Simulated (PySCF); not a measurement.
# La(MeCOO)3: forces at shaken geometries

Aim: move all atoms of relaxed La(MeCOO)3 at random and read energies and forces. The structure is generated, not taken from experiment.

Computed with PySCF 2.14.0. Level: B3LYP, La lcecp-1-SVP with ECP46, O def2-SVP, C def2-SVP, H def2-SVP; scalar-relativistic core potentials, no spin–orbit coupling.

2 further runs of the same task are left out: 1 for a known fault of the program, 1 set aside as unsound or not needed.

### 1 The starting structure

22 atoms, charge 0, spin multiplicity 1.

Bond lengths: La1–O2 2.469 Å, La1–O3 2.482 Å, La1–C4 2.854 Å, La1–O9 2.469 Å, La1–O10 2.482 Å, La1–C11 2.854 Å, La1–O16 2.469 Å, La1–O17 2.482 Å, La1–C18 2.854 Å, O2–C4 1.275 Å, O3–C4 1.272 Å, C4–C5 1.506 Å, C5–H6 1.097 Å, C5–H7 1.101 Å, C5–H8 1.101 Å, O9–C11 1.275 Å, O10–C11 1.272 Å, C11–C12 1.506 Å and more. Angles: O2–La1–O3 52.9°, O2–La1–C4 26.5°, O2–La1–O9 102.1°, O2–La1–O10 126.8°, O2–La1–C11 116.9°, O2–La1–O16 102.1°, O2–La1–O17 126.8°, O2–La1–C18 116.9°, O3–La1–C4 26.4°, O3–La1–O9 126.8°, O3–La1–O10 101.3°, O3–La1–C11 116.3°, O3–La1–O16 126.8°, O3–La1–O17 101.3°, O3–La1–C18 116.3°, C4–La1–O9 116.9°, C4–La1–O10 116.3°, C4–La1–C11 120.0° and more.

As a file:

```xyz
22

La    0.0000    0.0000   -0.0005
O     2.2176    0.0000    1.0861
O     2.2157    0.0000   -1.1186
C     2.8539    0.0000   -0.0186
C     4.3603    0.0000   -0.0072
H     4.7628    0.0000   -1.0273
H     4.7169    0.8845    0.5429
H     4.7169   -0.8845    0.5429
O    -1.1088    1.9205    1.0861
O    -1.1079    1.9189   -1.1186
C    -1.4270    2.4716   -0.0187
C    -2.1801    3.7761   -0.0072
H    -2.3814    4.1247   -1.0273
H    -3.1244    3.6427    0.5429
H    -1.5925    4.5272    0.5429
O    -1.1088   -1.9205    1.0861
O    -1.1079   -1.9189   -1.1186
C    -1.4270   -2.4716   -0.0187
C    -2.1801   -3.7761   -0.0072
H    -2.3814   -4.1247   -1.0273
H    -1.5925   -4.5272    0.5429
H    -3.1244   -3.6427    0.5429
```

Formal oxidation states: La +3. Ligands: MeCOO is acetate. The 4f shell is empty and lies in the core potential. An earlier session relaxed this geometry at B3LYP, La lcecp-1-SVP with ECP46, O def2-SVP, C def2-SVP, H def2-SVP (singlet, point group C3v).

Its energy there is -716.826538 Eh.

### 2 Atoms moved at random, σ = 0.06 Å

The input, run.py (the lines that set the calculation):

```python
mol = gto.M(atom='''
La    -0.07929    -0.04128     0.11690
O      2.20020     0.02544     1.10059
O      2.20644    -0.01812    -1.24918
C      2.82880    -0.06150    -0.02434
C      4.31110    -0.02057    -0.08193
H      4.82275     0.04528    -0.98278
H      4.72173     0.91016     0.64006
H      4.70194    -0.79933     0.54534
O     -1.11150     1.98475     1.21813
O     -1.13810     1.90254    -1.10698
C     -1.37350     2.40599    -0.11104
C     -2.28620     3.78959     0.00668
H     -2.37888     4.14513    -1.02700
H     -3.14333     3.70942     0.53298
H     -1.50204     4.54995     0.53920
O     -1.03299    -1.90608     1.12531
O     -1.04217    -1.89743    -1.13995
C     -1.47717    -2.49760    -0.05300
C     -2.04733    -3.83697    -0.09318
H     -2.33882    -4.11674    -1.04646
H     -1.70798    -4.57214     0.54421
H     -3.13367    -3.70048     0.54614''',
    basis={'La': 'lcecp-1-SVP', 'O': 'def2-SVP', 'C': 'def2-SVP', 'H': 'def2-SVP'},
    ecp={'La': 'lcecp-1-SVP'},
    charge=0, spin=0)
mf = dft.RKS(mol, xc='B3LYP')
mf.grids.atom_grid = (50, 194)  # f atoms: unpruned, at least (60, 302)
mf = mf.density_fit()  # fitting sets: La AutoAux, O def2-universal-JKFIT, C def2-universal-JKFIT, H def2-universal-JKFIT
mf.conv_tol = 1e-08; mf.max_cycle = 55
mf.kernel(dm0)  # dm0: the density of the relaxed state
```

Command:

```sh
$ OMP_NUM_THREADS=4 python run.py
```

Output:

```text
init E= -716.376428371983
  HOMO = -0.36234332288563  LUMO = -0.139271550952532  gap/eV = 6.07009
cycle= 1 E= -716.596167360738  delta_E= -0.22  |g|= 0.629  |ddm|= 1.11
  HOMO = -0.166136560356037  LUMO = -0.0523649613236401  gap/eV = 3.09588
cycle= 2 E= -716.281182314486  delta_E= 0.315  |g|= 1.41  |ddm|= 1.64
  HOMO = -0.268670984166183  LUMO = -0.0582404779972805  gap/eV = 5.72611
cycle= 3 E= -716.669506875811  delta_E= -0.388  |g|= 0.238  |ddm|= 1.18
  HOMO = -0.26487725854028  LUMO = -0.0666229168043699  gap/eV = 5.39478
cycle= 4 E= -716.680047534  delta_E= -0.0105  |g|= 0.072  |ddm|= 0.236
  HOMO = -0.271633990943445  LUMO = -0.0680644574320617  gap/eV = 5.53941
cycle= 5 E= -716.680899310497  delta_E= -0.000852  |g|= 0.0268  |ddm|= 0.0675
  HOMO = -0.270692695566425  LUMO = -0.0673897448632133  gap/eV = 5.53216
cycle= 6 E= -716.681003289437  delta_E= -0.000104  |g|= 0.0144  |ddm|= 0.0302
  HOMO = -0.270325644604877  LUMO = -0.0671231505939396  gap/eV = 5.52942
cycle= 7 E= -716.681043120643  delta_E= -3.98e-05  |g|= 0.00261  |ddm|= 0.0127
  HOMO = -0.27048917247818  LUMO = -0.0672156823036012  gap/eV = 5.53135
cycle= 8 E= -716.681044665574  delta_E= -1.54e-06  |g|= 0.000525  |ddm|= 0.00319
  HOMO = -0.270517323043716  LUMO = -0.0672194105155164  gap/eV = 5.53202
cycle= 9 E= -716.681044703381  delta_E= -3.78e-08  |g|= 0.00036  |ddm|= 0.000733
  HOMO = -0.270511477504581  LUMO = -0.0672193286678073  gap/eV = 5.53186
cycle= 10 E= -716.681044727901  delta_E= -2.45e-08  |g|= 6.73e-05  |ddm|= 0.000316
  HOMO = -0.270510956967026  LUMO = -0.0672197182963608  gap/eV = 5.53184
cycle= 11 E= -716.681044728522  delta_E= -6.22e-10  |g|= 4.54e-05  |ddm|= 9.27e-05
  HOMO = -0.270507068023534  LUMO = -0.0672182006553435  gap/eV = 5.53177
Extra cycle  E= -716.681044726461  delta_E= 2.06e-09  |g|= 0.000112  |ddm|= 0.00012
converged SCF energy = -716.681044726461
```

Wall time 29 s (4 threads of Arm Neoverse V1, shared host).

Read off: E = -716.681045 Eh (+3.959 eV from the relaxed state), HOMO -7.36 eV, LUMO -1.83 eV, Mulliken charge on La1 +1.25 e, largest force component 12.587 eV/Å. The large-core potential holds the 4f shell empty.

```csv
atom,Fx,Fy,Fz (eV/Å)
La1,1.489,1.005,0.312
O2,0.346,-0.610,-1.877
O3,0.581,-0.495,4.915
C4,-1.842,1.489,-3.519
C5,0.586,2.574,4.739
H6,0.541,-0.008,-2.258
H7,-1.285,-1.887,-1.925
H8,0.385,-1.143,0.275
O9,0.449,-0.690,-4.973
O10,2.474,-4.450,-7.368
C11,-4.870,6.594,12.587
C12,7.510,0.454,-2.032
H13,-0.531,0.174,0.011
H14,-3.164,-0.548,2.036
H15,-2.042,-1.578,-0.964
O16,-2.439,-2.385,-2.839
O17,-2.105,-1.502,1.902
C18,5.175,3.046,0.945
C19,-5.175,2.769,2.669
H20,-0.299,-0.885,-2.263
H21,1.911,-1.786,1.371
H22,2.305,-0.137,-1.745
```

### 3 Atoms moved at random, σ = 0.1 Å

The input, run.py (the lines that set the calculation):

```python
mol = gto.M(atom='''
La    -0.14100     0.04626     0.02969
O      2.26347     0.03466     1.15259
O      2.26287    -0.11381    -1.17566
C      2.95607     0.04397     0.03899
C      4.21967     0.14661     0.06221
H      4.79215     0.06569    -1.12843
H      4.73369     1.03305     0.64804
H      4.58832    -0.90816     0.47487
O     -1.12122     1.99321     0.98612
O     -1.01111     1.84693    -1.24098
C     -1.31227     2.42880    -0.22714
C     -2.23761     3.72921    -0.17986
H     -2.36013     4.01946    -0.86978
H     -3.10665     3.61006     0.50912
H     -1.43839     4.64575     0.72023
O     -1.09584    -1.98561     1.07121
O     -1.06411    -2.03368    -1.04999
C     -1.52090    -2.47826     0.04273
C     -2.34860    -3.83559     0.01926
H     -2.25635    -4.22830    -0.92957
H     -1.69615    -4.47362     0.59787
H     -3.10593    -3.58663     0.44821''',
    basis={'La': 'lcecp-1-SVP', 'O': 'def2-SVP', 'C': 'def2-SVP', 'H': 'def2-SVP'},
    ecp={'La': 'lcecp-1-SVP'},
    charge=0, spin=0)
mf = dft.RKS(mol, xc='B3LYP')
mf.grids.atom_grid = (50, 194)  # f atoms: unpruned, at least (60, 302)
mf = mf.density_fit()  # fitting sets: La AutoAux, O def2-universal-JKFIT, C def2-universal-JKFIT, H def2-universal-JKFIT
mf.conv_tol = 1e-08; mf.max_cycle = 55
mf.kernel(dm0)  # dm0: the density of the relaxed state
```

Command:

```sh
$ OMP_NUM_THREADS=4 python run.py
```

Output:

```text
init E= -716.339966229054
  HOMO = -0.341158142614397  LUMO = -0.137499237329915  gap/eV = 5.54184
cycle= 1 E= -716.386349961469  delta_E= -0.0464  |g|= 0.48  |ddm|=  1.3
  HOMO = -0.185963126543442  LUMO = -0.0409323804131562  gap/eV = 3.94649
cycle= 2 E= -716.247345698803  delta_E= 0.139  |g|= 0.975  |ddm|= 1.33
  HOMO = -0.25577797827388  LUMO = -0.0368734652218718  gap/eV = 5.95670
cycle= 3 E= -716.433953516827  delta_E= -0.187  |g|= 0.188  |ddm|= 0.871
  HOMO = -0.255519489505408  LUMO = -0.0424166762326784  gap/eV = 5.79882
cycle= 4 E= -716.439935972099  delta_E= -0.00598  |g|= 0.0873  |ddm|= 0.227
  HOMO = -0.259111169486951  LUMO = -0.044054531563541  gap/eV = 5.85199
cycle= 5 E= -716.441348071688  delta_E= -0.00141  |g|= 0.0249  |ddm|= 0.0822
  HOMO = -0.258368953869261  LUMO = -0.043910713123784  gap/eV = 5.83571
cycle= 6 E= -716.441458562496  delta_E= -0.00011  |g|= 0.00884  |ddm|= 0.0264
  HOMO = -0.258738064324147  LUMO = -0.0438867768362096  gap/eV = 5.84640
cycle= 7 E= -716.441474465379  delta_E= -1.59e-05  |g|= 0.00207  |ddm|= 0.00839
  HOMO = -0.258821291581763  LUMO = -0.0438950708026509  gap/eV = 5.84844
cycle= 8 E= -716.441475255657  delta_E= -7.9e-07  |g|= 0.000883  |ddm|= 0.00257
  HOMO = -0.258822652035953  LUMO = -0.0438900958587705  gap/eV = 5.84861
cycle= 9 E= -716.441475395338  delta_E= -1.4e-07  |g|= 0.000357  |ddm|= 0.000938
  HOMO = -0.258807044939162  LUMO = -0.0438874468218839  gap/eV = 5.84826
cycle= 10 E= -716.441475419669  delta_E= -2.43e-08  |g|= 0.0001  |ddm|= 0.000375
  HOMO = -0.258807498399583  LUMO = -0.0438879787369992  gap/eV = 5.84826
cycle= 11 E= -716.44147542188  delta_E= -2.21e-09  |g|= 3.18e-05  |ddm|= 0.000113
  HOMO = -0.258810383820024  LUMO = -0.0438880181139076  gap/eV = 5.84834
Extra cycle  E= -716.441475421353  delta_E= 5.27e-10  |g|= 6.16e-05  |ddm|= 7.46e-05
converged SCF energy = -716.441475421353
```

Wall time 29 s (4 threads of Arm Neoverse V1, shared host).

Read off: E = -716.441475 Eh (+10.478 eV from the relaxed state), HOMO -7.04 eV, LUMO -1.19 eV, Mulliken charge on La1 +1.27 e, largest force component 33.262 eV/Å. The large-core potential holds the 4f shell empty.

```csv
atom,Fx,Fy,Fz (eV/Å)
La1,3.246,-2.378,0.142
O2,0.116,0.237,-2.152
O3,1.213,0.715,4.630
C4,-15.768,-1.147,-2.412
C5,15.818,-0.468,-2.296
H6,-1.912,0.621,3.462
H7,-1.130,-1.813,-0.826
H8,-0.301,2.092,-0.209
O9,0.715,-0.535,-1.268
O10,0.950,-1.021,-3.160
C11,-4.255,4.282,5.071
C12,8.965,-11.817,33.262
H13,-5.626,13.541,-30.602
H14,0.525,-0.286,-0.732
H15,-2.314,-2.499,-3.077
O16,0.011,1.619,4.145
O17,-0.602,0.866,-1.309
C18,0.299,-3.301,-3.258
C19,11.363,0.445,-2.788
H20,-0.927,-0.670,-2.584
H21,-0.028,-0.475,0.928
H22,-10.360,1.995,5.032
```

### 4 Atoms moved at random, σ = 0.06 Å

The input, run.py (the lines that set the calculation):

```python
mol = gto.M(atom='''
La     0.02707    -0.12810    -0.05086
O      2.26745     0.03203     1.04701
O      2.16374     0.04550    -1.04462
C      2.82077     0.00538    -0.00852
C      4.23442     0.07695    -0.02294
H      4.82875     0.01729    -0.97786
H      4.70775     0.92913     0.47801
H      4.68238    -0.95552     0.44807
O     -1.12902     1.90663     1.11578
O     -0.98088     1.81239    -1.06728
C     -1.47053     2.48705    -0.06973
C     -2.23669     3.77744    -0.00934
H     -2.38235     4.11642    -0.97710
H     -3.08728     3.57746     0.52975
H     -1.54101     4.44585     0.58294
O     -1.17615    -1.85579     1.13316
O     -0.94939    -1.84532    -1.11626
C     -1.41085    -2.51999    -0.05680
C     -2.17896    -3.70290     0.02813
H     -2.39787    -3.94546    -1.05813
H     -1.68981    -4.53787     0.60560
H     -3.10154    -3.73857     0.49069''',
    basis={'La': 'lcecp-1-SVP', 'O': 'def2-SVP', 'C': 'def2-SVP', 'H': 'def2-SVP'},
    ecp={'La': 'lcecp-1-SVP'},
    charge=0, spin=0)
mf = dft.RKS(mol, xc='B3LYP')
mf.grids.atom_grid = (50, 194)  # f atoms: unpruned, at least (60, 302)
mf = mf.density_fit()  # fitting sets: La AutoAux, O def2-universal-JKFIT, C def2-universal-JKFIT, H def2-universal-JKFIT
mf.conv_tol = 1e-08; mf.max_cycle = 55
mf.kernel(dm0)  # dm0: the density of the relaxed state
```

Command:

```sh
$ OMP_NUM_THREADS=4 python run.py
```

Output:

```text
init E= -716.72059702699
  HOMO = -0.302018458484244  LUMO = -0.107056422301213  gap/eV = 5.30519
cycle= 1 E= -716.690464847298  delta_E= 0.0301  |g|= 0.319  |ddm|= 0.935
  HOMO = -0.194958188184998  LUMO = -0.0446839003529398  gap/eV = 4.08917
cycle= 2 E= -716.636601149272  delta_E= 0.0539  |g|= 0.614  |ddm|= 0.872
  HOMO = -0.249607473567328  LUMO = -0.0576149567381066  gap/eV = 5.22438
cycle= 3 E= -716.709736575809  delta_E= -0.0731  |g|= 0.153  |ddm|= 0.591
  HOMO = -0.255158866988009  LUMO = -0.0654711383680642  gap/eV = 5.16167
cycle= 4 E= -716.71424630436  delta_E= -0.00451  |g|= 0.0372  |ddm|= 0.153
  HOMO = -0.254658945715095  LUMO = -0.0656678131594823  gap/eV = 5.14271
cycle= 5 E= -716.714482691178  delta_E= -0.000236  |g|= 0.0146  |ddm|= 0.04
  HOMO = -0.255191912200888  LUMO = -0.0650769864221665  gap/eV = 5.17329
cycle= 6 E= -716.714522978733  delta_E= -4.03e-05  |g|= 0.00324  |ddm|= 0.0133
  HOMO = -0.255216503286576  LUMO = -0.0651205253358214  gap/eV = 5.17278
cycle= 7 E= -716.714524582245  delta_E= -1.6e-06  |g|= 0.00194  |ddm|= 0.00423
  HOMO = -0.255233647786036  LUMO = -0.0651452900831622  gap/eV = 5.17257
cycle= 8 E= -716.714525269453  delta_E= -6.87e-07  |g|= 0.000483  |ddm|= 0.00178
  HOMO = -0.255222897389019  LUMO = -0.0651460743575818  gap/eV = 5.17225
cycle= 9 E= -716.714525310641  delta_E= -4.12e-08  |g|= 0.000221  |ddm|= 0.000585
  HOMO = -0.255235498038195  LUMO = -0.0651480995439968  gap/eV = 5.17254
cycle= 10 E= -716.714525319793  delta_E= -9.15e-09  |g|= 6.62e-05  |ddm|= 0.000216
  HOMO = -0.255226077091352  LUMO = -0.0651482112258712  gap/eV = 5.17228
Extra cycle  E= -716.714525316667  delta_E= 3.13e-09  |g|= 0.000145  |ddm|= 0.000173
converged SCF energy = -716.714525316667
```

It took 28 s on 4 threads of Arm Neoverse V1, shared host.

It gives: E = -716.714525 Eh (+3.048 eV from the relaxed state), HOMO -6.95 eV, LUMO -1.77 eV, Mulliken charge on La1 +1.21 e, largest force component 7.192 eV/Å. The large-core potential holds the 4f shell empty.

```csv
atom,Fx,Fy,Fz (eV/Å)
La1,-0.048,2.955,1.484
O2,-2.914,-0.464,6.159
O3,-1.409,-0.449,-4.404
C4,1.748,1.131,-1.943
C5,6.386,-3.100,-0.363
H6,-1.286,0.285,0.017
H7,-0.426,-0.003,0.643
H8,-1.081,2.397,-0.334
O9,-1.403,1.761,-2.800
O10,-1.672,2.230,-0.405
C11,3.214,-4.472,3.485
C12,4.102,-0.657,0.478
H13,-0.662,1.156,-2.161
H14,-2.556,-0.219,1.490
H15,-0.871,-0.301,-0.523
O16,-0.603,-2.644,-3.443
O17,-2.222,-4.352,0.929
C18,2.556,7.192,3.540
C19,0.950,-3.516,-3.441
H20,0.306,-0.682,0.967
H21,0.330,0.557,-0.837
H22,-2.442,1.196,1.461
```

### 5 Results

| σ (Å) | energy rise (eV) | harmonic estimate −½ F·u (eV) | largest force component (eV/Å) |
| --- | --- | --- | --- |
| 0.06 | 3.959 | 3.746 | 12.59 |
| 0.1 | 10.478 | 11.861 | 33.26 |
| 0.06 | 3.048 | 3.081 | 7.19 |

Every displacement raises the energy. For a harmonic well the rise equals −½ F·u; the two differ by at most 13 % here (a move with σ = 0.1 Å), from anharmonicity, the grid and the small forces left at the relaxed point. These are double-zeta-type bases without diffuse functions. Spin–orbit coupling is left out.
